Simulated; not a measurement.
# BClH3P, SMILES PBCl: the interaction energy of a dimer with the counterpoise correction

Computed with the program's Python interface.

Run as a notebook:

```python
import dft as az
```

```python
FIRST = [
    ("P", (-1.0134, -0.307, -0.606)),
    ("B", (0.7656, 0.2177, -0.0774)),
    ("Cl", (2.1381, -1.0112, -0.1198)),
    ("H", (-1.2308, -1.1116, 0.5838)),
    ("H", (-1.6342, 0.8889, -0.0629)),
    ("H", (0.9747, 1.3232, 0.2823)),
]
SECOND = [
    ("P", (-4.2926, 1.4651, -1.319)),
    ("B", (-5.0128, 3.1227, -0.6458)),
    ("Cl", (-3.8753, 4.466, -0.1004)),
    ("H", (-3.836, 1.0243, -0.0123)),
    ("H", (-5.5655, 0.7686, -1.2478)),
    ("H", (-6.182, 3.2746, -0.574)),
]
```

```python
def energy(atoms, ghosts=()):
    molecule = az.Crystal.molecule()
    for symbol, xyz in atoms:
        molecule = molecule.atom(symbol, xyz)
    calc = (
        molecule.calculation()
        .basis(gaussian="cc-pVDZ")
        .correlation("mp2")
    )
    deck = calc.input()
    if ghosts:
        deck = deck.set(az.key.basis.gaussian.ghost_atoms, [{"symbol": s, "position_ang": list(xyz)} for s, xyz in ghosts])
    return az.Session.from_dict(deck).plan().execute().report["free_energy_ev"]

# ghost atoms carry the functions of the partner
both = energy(FIRST + SECOND)
alone = energy(FIRST) + energy(SECOND)
ghosted = energy(FIRST, SECOND) + energy(SECOND, FIRST)
print(f"dimer {both:.6f} eV")
print(f"interaction, uncorrected   {(both - alone):8.3f} eV")
print(f"interaction, counterpoise  {(both - ghosted):8.3f} eV")
print(f"basis-set superposition    {(alone - ghosted):8.3f} eV")
```

    dimer -45009.725060 eV
    interaction, uncorrected      0.043 eV
    interaction, counterpoise     0.075 eV
    basis-set superposition       0.032 eV

Uncorrected it is 0.043 eV, with the counterpoise correction 0.075 eV; the difference, 0.03 eV, is the superposition error. In this basis both values are repulsive.

What to keep in mind:
- Total energies depend on the basis set; only differences at equal settings carry meaning.
- The dimer is a generated trial pose of unrelaxed monomers, not a minimum, so the figure is no binding energy, and the basis set is small.
- It ran for 11 s on 1 thread of Arm Neoverse V1, on a shared host, peak memory 0.34 GiB.
